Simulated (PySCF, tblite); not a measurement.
**C7H10BBr: geometry, infrared bands and NMR shifts**

Wanted: the infrared bands and NMR shifts of C7H10BBr (`Br[C@H]1[C@@H]2BC=C[C@H]1CC2`), by calculation.

Computed with tblite 0.8.0 and PySCF 2.14.0, with density-fitted response routines of our own, on a single molecule in the gas phase. Atoms count from 0, in the outputs and in this text.

## (1) The starting structure

19 atoms, charge 0, multiplicity 1; geometry from: force field or distance geometry start.

Bonds of the start (Å): Br0–C1 1.89, C1–C2 1.53, C2–B3 1.59, B3–C4 1.57, C4–C5 1.35, C5–C6 1.49, C6–C7 1.51, C7–C8 1.51, C6–C1 1.49, C8–C2 1.52, C1–H9 1.12, C2–H10 1.09, B3–H11 1.19, C4–H12 1.08, C5–H13 1.08, C6–H14 1.12, C7–H15 1.14, C7–H16 1.09, C8–H17 1.13, C8–H18 1.09.

## (2) Geometry optimisation with GFN2-xTB

The job: settings as JSON, then the geometry in Å.

```
{"job": {"kind": "relax", "xc": "GFN2-xTB", "basis": "xTB"}, "charge": 0, "multiplicity": 1}
Br    -0.958000    -0.002600     2.880800
C      0.081300    -0.055900     1.303700
C     -0.238100    -1.217900     0.367500
B      1.054700    -1.351300    -0.548100
C      1.790200    -0.000300    -0.842100
C      1.176600     1.163500    -0.536900
C      0.009300     1.120800     0.393400
C     -1.293200     0.844200    -0.328200
C     -1.305600    -0.644000    -0.554300
H      1.156400    -0.200600     1.576700
H     -0.537200    -2.135100     0.864500
H      1.711200    -2.318800    -0.344100
H      2.771100     0.024200    -1.300300
H      1.537200     2.098200    -0.947100
H     -0.104700     2.090100     0.946900
H     -2.177800     1.042300     0.362800
H     -1.396700     1.461200    -1.224100
H     -0.995600    -0.798200    -1.625600
H     -2.290700    -1.110500    -0.452900
```

On the command line:

```bash
$ OMP_NUM_THREADS=1 python probes_run.py task.json out
```

The driver reads the jobs from task.json and runs them one after another.

The program printed:

```text
step      E/eV     max force
  0    -690.04194    2.681
  1    -690.36025    1.860
  2    -690.49574    1.180
  3    -690.61873    0.724
  4    -690.67201    0.548
  5    -690.70225    0.443
  6    -690.72948    0.353
  7    -690.74503    0.245
  8    -690.75678    0.302
  9    -690.76721    0.288
 10    -690.77608    0.249
 11    -690.78390    0.263
 12    -690.79166    0.217
 13    -690.80033    0.267
 14    -690.81066    0.247
 15    -690.82193    0.222
 16    -690.83217    0.245
 17    -690.84039    0.233
 18    -690.84697    0.226
 19    -690.85192    0.148
 20    -690.85547    0.136
 21    -690.85820    0.121
 22    -690.86046    0.134
 23    -690.86236    0.104
 24    -690.86385    0.085
 25    -690.86510    0.075
 26    -690.86643    0.087
 27    -690.86811    0.089
 28    -690.87026    0.111
 29    -690.87276    0.112
 30    -690.87544    0.104
 31    -690.87835    0.134
 32    -690.88174    0.138
 33    -690.88567    0.165
 34    -690.88967    0.151
 35    -690.89306    0.139
 36    -690.89556    0.111
 37    -690.89746    0.107
 38    -690.89908    0.100
 39    -690.90064    0.101
 40    -690.90212    0.096
 41    -690.90345    0.088
 42    -690.90451    0.091
 43    -690.90573    0.084
 44    -690.90723    0.085
 45    -690.90836    0.082
 46    -690.90978    0.086
 47    -690.91098    0.082
 48    -690.91198    0.058
 49    -690.91274    0.062
 50    -690.91334    0.055
 51    -690.91376    0.044
 52    -690.91402    0.030
 53    -690.91418    0.032
 54    -690.91432    0.025
 55    -690.91444    0.021
 56    -690.91453    0.019
 57    -690.91459    0.017
 58    -690.91465    0.017
 59    -690.91471    0.014
 60    -690.91476    0.015
 61    -690.91480    0.016
 62    -690.91484    0.017
 63    -690.91490    0.017
 64    -690.91498    0.020
 65    -690.91507    0.018
 66    -690.91515    0.019
 67    -690.91522    0.021
 68    -690.91529    0.020
 69    -690.91536    0.018
 70    -690.91542    0.015
 71    -690.91546    0.014
 72    -690.91549    0.013
 73    -690.91551    0.012
 74    -690.91553    0.010
```

Step by step: (not every step is listed)

```
step  energy from step 0 (eV)  largest force (eV/Å)
   0                   0.0000                2.6808
   1                  -0.3183                1.8598
   2                  -0.4538                1.1799
   3                  -0.5768                0.7235
   4                  -0.6301                0.5478
   5                  -0.6603                0.4432
   6                  -0.6875                0.3535
   7                  -0.7031                0.2450
   8                  -0.7148                0.3019
  14                  -0.7687                0.2469
  20                  -0.8135                0.1358
  26                  -0.8245                0.0866
  32                  -0.8398                0.1379
  38                  -0.8571                0.1000
  44                  -0.8653                0.0850
  50                  -0.8714                0.0552
  56                  -0.8726                0.0190
  62                  -0.8729                0.0171
  68                  -0.8734                0.0199
  69                  -0.8734                0.0180
  70                  -0.8735                0.0152
  71                  -0.8735                0.0137
  72                  -0.8736                0.0126
  73                  -0.8736                0.0118
  74                  -0.8736                0.0098
```

Close pairs (by a distance rule), those that changed most:

```
  bond  before (Å)  after (Å)  change (Å)
Br0–C1       1.890      1.974      +0.084
C7–H15       1.140      1.090      -0.050
C8–H17       1.126      1.090      -0.036
 C1–C6       1.489      1.522      +0.033
 C6–C7       1.515      1.547      +0.032
 C7–C8       1.505      1.536      +0.030
C6–H14       1.122      1.092      -0.030
 C2–C8       1.523      1.552      +0.030
```

The next job starts from the end point, and lists it.

## (3) Harmonic vibrations with GFN2-xTB

The job: settings as JSON, then the geometry in Å.

```
{"job": {"kind": "ir", "xc": "GFN2-xTB", "basis": "xTB"}, "charge": 0, "multiplicity": 1}
Br    -1.323636     0.035722     2.738109
C      0.098523    -0.058694     1.372385
C     -0.104854    -1.215611     0.412582
B      1.147170    -1.304638    -0.561370
C      1.799726     0.049760    -0.878055
C      1.243389     1.176974    -0.409850
C      0.013484     1.144730     0.443681
C     -1.218367     0.807949    -0.428997
C     -1.298341    -0.725506    -0.450757
H      1.028639    -0.109264     1.938526
H     -0.355988    -2.144349     0.927744
H      1.474912    -2.312550    -1.054806
H      2.677605     0.142115    -1.505681
H      1.630057     2.157056    -0.661544
H     -0.113993     2.089621     0.975576
H     -2.111481     1.232970     0.029089
H     -1.114961     1.231192    -1.427455
H     -1.247510    -1.125563    -1.462911
H     -2.234179    -1.062664    -0.003727
```

The program printed:

```text
mode    cm-1     km/mol
  1     122.0      0.68
  2     130.4      1.27
  3     174.4      3.25
  4     197.0      1.04
  5     237.0      0.31
  6     279.6      1.20
  7     363.5      1.68
  8     468.5      0.11
  9     575.8      3.37
 10     670.3     20.54
 11     681.2      2.46
 12     715.0     16.62
 13     792.4     15.60
 14     816.1     80.36
 15     834.9      2.74
 16     857.7      3.29
 17     901.8     15.54
 18     918.9      3.03
 19     956.9      0.22
 20     959.2      1.69
 21     970.2      3.99
 22     997.4      5.59
 23    1050.7     14.16
 24    1080.3      3.52
 25    1090.7      4.26
 26    1140.8     36.16
 27    1165.6      0.50
 28    1193.5     35.02
 29    1198.6      4.70
 30    1205.4     23.72
 31    1219.5     19.53
 32    1221.9     21.05
 33    1246.0      4.20
 34    1261.5     34.82
 35    1297.7      0.81
 36    1300.3      0.71
 37    1310.9     28.65
 38    1354.0     22.46
 39    1477.5      2.48
 40    1499.5     13.11
 41    1615.6     68.54
 42    2657.9    154.06
 43    2971.2     16.67
 44    2972.6     20.57
 45    2976.5     22.56
 46    2980.4     21.40
 47    2997.9     71.66
 48    3002.3     27.91
 49    3011.1     25.82
 50    3035.1     29.05
 51    3053.8     88.90
```

Which atoms move in the most intense modes:

```
cm⁻¹  km/mol                                  atoms
 816    80.4  H13 21 %, H12 20 %, C5 14 %, H11 12 %
1141    36.2                      B3 14 %, H18 14 %
1194    35.0             B3 21 %, H17 12 %, C2 11 %
1262    34.8   C2 25 %, H10 22 %, H18 15 %, H9 11 %
1616    68.5                       C5 50 %, C4 44 %
2658   154.1                               H11 92 %
2998    71.7           H15 46 %, H18 22 %, H16 22 %
3054    88.9                     H12 71 %, H13 21 %
```

## (4) Nuclear shieldings: PBE0/pcSseg-1

Settings changed since step 3:

```diff
@@ -1,2 +1,2 @@
-{"job": {"kind": "ir", "xc": "GFN2-xTB", "basis": "xTB"}, "charge": 0, "multiplicity": 1}
+{"job": {"kind": "nmr", "xc": "PBE0", "basis": "pcSseg-1"}, "charge": 0, "multiplicity": 1}
 Br    -1.323636     0.035722     2.738109
```

With the program's defaults for keys left out, this is: GIAO PBE0/pcSseg-1 NMR shielding, non-relativistic, gas phase.

The program printed:

```text
coarse grid: 73496 points
cycle   1  E = -2870.7288195656  dE =  7.168e-02  |g| = 7.746e-01  |ddm| = 4.091e+00
cycle   2  E = -2870.7161381268  dE =  1.268e-02  |g| = 5.737e-01  |ddm| = 8.374e-01
cycle   3  E = -2870.7682366194  dE = -5.210e-02  |g| = 2.249e-01  |ddm| = 6.845e-01
cycle   4  E = -2870.7804369354  dE = -1.220e-02  |g| = 6.110e-02  |ddm| = 2.506e-01
cycle   5  E = -2870.7812654951  dE = -8.286e-04  |g| = 1.730e-02  |ddm| = 6.519e-02
cycle   6  E = -2870.7813399688  dE = -7.447e-05  |g| = 2.908e-03  |ddm| = 2.068e-02
cycle   7  E = -2870.7813414691  dE = -1.500e-06  |g| = 1.485e-03  |ddm| = 4.273e-03
final grid: 156464 points
cycle   8  E = -2870.7813349083  dE =  6.507e-07  |g| = 2.349e-03  |ddm| = 5.087e-03
cycle   9  E = -2870.7813326607  dE =  2.248e-06  |g| = 3.800e-03  |ddm| = 6.479e-03
cycle  10  E = -2870.7813362915  dE = -3.631e-06  |g| = 2.020e-04  |ddm| = 4.084e-03
cycle  11  E = -2870.7813363019  dE = -1.041e-08  |g| = 2.248e-05  |ddm| = 2.445e-04
cycle  12  E = -2870.7813363020  dE = -8.913e-11  |g| = 1.452e-05  |ddm| = 3.446e-05
converged SCF energy = -2870.7813363020

GIAO shielding tensors (ppm)
atom      isotropic    diamagn.    paramagn.     s11        s22        s33       span
  0 Br    2114.881    3123.338   -1008.458   1365.620   1978.535   3000.488   1634.868
  1 C      108.655     244.825    -136.169     68.293    110.498    147.175     78.882
  2 C      137.965     248.055    -110.091    119.919    139.066    154.909     34.990
  3 B       33.864     189.843    -155.979    -22.800      3.269    121.122    143.921
  4 C       48.359     254.364    -206.005    -73.184     32.708    185.554    258.737
  5 C        2.947     252.786    -249.839   -126.630    -11.094    146.566    273.196
  6 C      132.545     248.432    -115.887    117.055    130.507    150.071     33.016
  7 C      160.326     246.243     -85.917    136.473    162.664    181.842     45.369
  8 C      173.056     246.090     -73.034    139.497    185.621    194.049     54.552
  9 H       27.469      30.643      -3.174     20.717     28.990     32.700     11.983
 10 H       28.960      30.871      -1.911     24.123     27.185     35.572     11.449
 11 H       24.859      29.429      -4.570     21.068     25.911     27.599      6.531
 12 H       24.928      29.456      -4.529     23.009     24.601     27.172      4.164
 13 H       23.492      30.439      -6.947     20.597     22.514     27.364      6.767
 14 H       28.675      31.878      -3.203     23.666     27.435     34.924     11.258
 15 H       29.049      29.650      -0.602     25.205     26.670     35.270     10.065
 16 H       30.508      29.717       0.791     25.334     27.426     38.763     13.429
 17 H       30.704      29.250       1.454     25.146     27.280     39.686     14.540
 18 H       29.047      29.156      -0.108     25.133     26.301     35.707     10.574
```

It took 1.9 min on 1 thread of Arm Neoverse N1, shared host; peak memory 1 GiB.

The references, computed at this level on geometries of the same kind, shield at (ppm): ¹H TMS 31.72, ¹³C TMS 186.9, ¹¹B BF3·OEt2 100.1, ⁷⁹Br HBr 2622. Their shielding less the atom's gives the shift. The references are single molecules in the gas phase.

```
atoms                                              environment  σ (ppm)  δ (ppm)  δ scaled to CDCl3
   C5                                                alkene CH      2.9    184.0              177.6
   C4                                                alkene CH     48.4    138.6              133.3
   C1                                      sp3 CH bonded to Br    108.7     78.3               59.6
   C6                                           allylic sp3 CH    132.5     54.4               51.2
   C2                                       sp3 CH bonded to B    138.0     49.0               45.9
   C7                                        sp3 CH2 in a ring    160.3     26.6               24.0
   C8                                        sp3 CH2 in a ring    173.1     13.9               11.6
  H13                                 hydrogen on an alkene CH    23.49     8.23               7.86
  H11  hydrogen on a boron bonded to 2 C, in a 6-membered ring    24.86     6.86                  –
  H12                                 hydrogen on an alkene CH    24.93     6.79               6.51
   H9                       hydrogen on an sp3 CH bonded to Br    27.47     4.25               4.11
  H14                            hydrogen on an allylic sp3 CH    28.68     3.04               2.97
  H10                        hydrogen on an sp3 CH bonded to B    28.96     2.76               2.70
  H18                         hydrogen on an sp3 CH2 in a ring    29.05     2.67               2.62
  H15                         hydrogen on an sp3 CH2 in a ring    29.05     2.67               2.62
  H16                         hydrogen on an sp3 CH2 in a ring    30.51     1.21               1.25
  H17                         hydrogen on an sp3 CH2 in a ring    30.70     1.01               1.06
  Br0                                      bromine bonded to C     2115      507                  –
   B3             boron bonded to 2 C, H, in a 6-membered ring     33.9     66.2                  –
```

The scaled column applies a straight-line fit of computed shieldings to shifts measured in CDCl3, with any fitted terms for Cl, Br or S neighbours (root-mean-square error 0.16 ppm for H, 1.9 ppm for C).

Charges from the same density, by scheme (e):

```
atoms  Mulliken    IAO  Hirshfeld  ESP fit
  Br0     -0.13  -0.11      -0.05    -0.10
   C1     -0.20  -0.11       0.00    -0.36
   C2     -0.35  -0.25      -0.10    -0.14
   B3      0.41   0.13       0.15     0.44
   C4     -0.32  -0.30      -0.13    -0.41
   C5     -0.01  -0.06       0.01     0.02
   C6     -0.24  -0.13      -0.03     0.02
   C7     -0.13  -0.26      -0.07    -0.14
   C8     -0.18  -0.25      -0.07    -0.21
```

Mayer bond orders: Br0–C1 1.01, C1–C2 0.95, C2–B3 0.91, B3–C4 1.04, C4–C5 1.79, C5–C6 1.02, C6–C7 0.97, C7–C8 1.03, C6–C1 0.93, C8–C2 0.98.

Ring of atoms C1, C2, B3, C4, C5, C6: NICS(0) -1.8, NICS(1) -5.2, NICS(1)zz -1.7 ppm (means of both faces).

Ring of atoms C1, C2, C6, C7, C8: NICS(0) -6.0, NICS(1) -4.7, NICS(1)zz -11.8 ppm (means of both faces).

The fields below are evaluated on a grid from the run's orbitals.

Frontier orbitals at PBE0/pcSseg-1, with the share of their density that lies nearest to each atom:

```
orbital  energy (eV)                   lies on
   HOMO        -7.70                  Br0 72 %
   LUMO        -1.91  B3 33 %; C5 25 %; C4 9 %
```

ELF in a plane through or near 7 of the atoms.

Values, 10 rows by 14 columns:
```
0.00 0.00 0.00 0.00 0.00 0.00 0.00 0.00 0.00 0.00 0.00 0.00 0.00 0.00
0.00 0.00 0.00 0.00 0.00 0.00 0.00 0.00 0.00 0.00 0.00 0.00 0.00 0.00
0.00 0.00 0.00 0.05 0.97 0.85 0.02 0.81 0.55 0.00 0.00 0.00 0.00 0.00
0.00 0.00 0.00 0.03 0.96 0.94 0.49 0.74 0.38 0.05 0.01 0.00 0.00 0.00
0.00 0.00 0.44 0.61 0.50 0.21 0.84 0.41 0.48 0.06 0.04 0.07 0.00 0.00
0.00 0.00 0.97 0.99 0.30 0.64 0.08 0.15 0.18 0.05 0.04 0.04 0.00 0.00
0.00 0.00 0.01 0.03 0.33 0.50 0.81 0.52 0.63 0.24 0.15 0.00 0.00 0.00
0.00 0.00 0.00 0.14 0.99 1.00 0.36 0.17 0.43 0.01 0.00 0.00 0.00 0.00
0.00 0.00 0.00 0.02 0.94 0.99 0.09 0.00 0.01 0.00 0.00 0.00 0.00 0.00
0.00 0.00 0.00 0.00 0.00 0.00 0.00 0.00 0.00 0.00 0.00 0.00 0.00 0.00
```
The map spans 11.3 Å across and 10.0 Å up, centred on the molecule. Atoms in the plane (x, y in Å): B3 (-1.2, -1.4), C4 (-2.0, -0.1), C5 (-1.4, 1.1), C6 (0.1, 1.2), H11 (-1.7, -2.4), H12 (-3.1, 0.0), H13 (-1.9, 2.1).

log10 of the density (e/Å³) in the same plane.

Values, 10 rows by 14 columns:
```
-4.0 -4.0 -4.0 -4.0 -4.0 -4.0 -4.0 -4.0 -4.0 -4.0 -4.0 -4.0 -4.0 -4.0
-4.0 -4.0 -4.0 -4.0 -3.4 -3.3 -3.4 -3.2 -3.4 -4.0 -4.0 -4.0 -4.0 -4.0
-4.0 -4.0 -3.8 -2.5 -1.3 -1.2 -1.7 -1.1 -1.5 -2.5 -3.3 -4.0 -4.0 -4.0
-4.0 -4.0 -3.1 -2.0 -0.4  0.2 -0.3  0.0 -0.6 -1.5 -2.0 -2.9 -3.9 -4.0
-4.0 -3.3 -1.8 -1.0 -0.2  0.5  0.0  0.2 -0.3 -1.1 -1.5 -2.2 -3.1 -4.0
-4.0 -3.0 -1.3 -0.1  0.4  0.1 -0.8 -0.5 -0.5 -1.1 -1.5 -2.2 -3.2 -4.0
-4.0 -3.7 -2.5 -1.7 -0.7  0.9  0.0  0.1 -0.2 -0.9 -1.6 -2.8 -3.9 -4.0
-4.0 -4.0 -3.3 -2.2 -0.6  0.2 -0.8 -1.0 -1.1 -1.9 -2.8 -3.8 -4.0 -4.0
-4.0 -4.0 -3.8 -2.8 -1.7 -1.4 -2.1 -2.5 -2.6 -3.2 -4.0 -4.0 -4.0 -4.0
-4.0 -4.0 -4.0 -4.0 -3.3 -3.1 -3.4 -3.9 -4.0 -4.0 -4.0 -4.0 -4.0 -4.0
```
The map spans 11.3 Å across and 10.0 Å up, centred on the molecule. Atoms in the plane (x, y in Å): B3 (-1.2, -1.4), C4 (-2.0, -0.1), C5 (-1.4, 1.1), C6 (0.1, 1.2), H11 (-1.7, -2.4), H12 (-3.1, 0.0), H13 (-1.9, 2.1).

On the surface of density 0.002 e/bohr³ the electrostatic potential runs from -0.74 V near Br0 to 1.02 V near H13.

## (5) Outcome

| quantity | value |
| --- | --- |
| strongest single infrared mode (GFN2-xTB) | 2658 cm⁻¹, 154 km/mol |
| zero-point energy (GFN2-xTB) | 96.1 kcal/mol |
| ¹³C shifts against TMS (PBE0/pcSseg-1) | 184.0, 138.6, 78.3, 54.4, 49.0, 26.6, 13.9 ppm |
| ¹H shifts against TMS (PBE0/pcSseg-1) | 8.23, 6.86, 6.79, 4.25, 3.04, 2.76, 2.67, 2.67, 1.21, 1.01 ppm |
| ⁷⁹Br shifts against HBr (PBE0/pcSseg-1) | 507 ppm |
| ¹¹B shifts against BF3·OEt2 (PBE0/pcSseg-1) | 66.2 ppm |
| surface potential, least and greatest | -0.74 V and 1.02 V |

What this shows: The optimisation took 74 steps and gained 0.874 eV; among the close pairs (by a distance rule), Br0–C1 changed most, from 1.890 to 1.974 Å. All 51 modes are real, so the xTB geometry is a minimum. The strongest single mode, at 2658 cm⁻¹, moves mainly H11. Unscaled tight-binding wavenumbers are off by several per cent, some by more. Its intensities can rank the bands wrongly. C1 stands next to heavy halogen, whose spin-orbit shielding this run leaves out, so the computed shift lies too far downfield, most of all for carbon beside Br or I. At PBE0/pcSseg-1: The widest tensor belongs to Br0: span 1635 ppm, with a paramagnetic part of -1008 ppm. By nearest atom (PBE0/pcSseg-1), the HOMO sits on Br0 72 % and the LUMO on B3 33 %; C5 25 %. Spin-orbit coupling is left out, which matters for shieldings and couplings at and beside the heavy atoms.
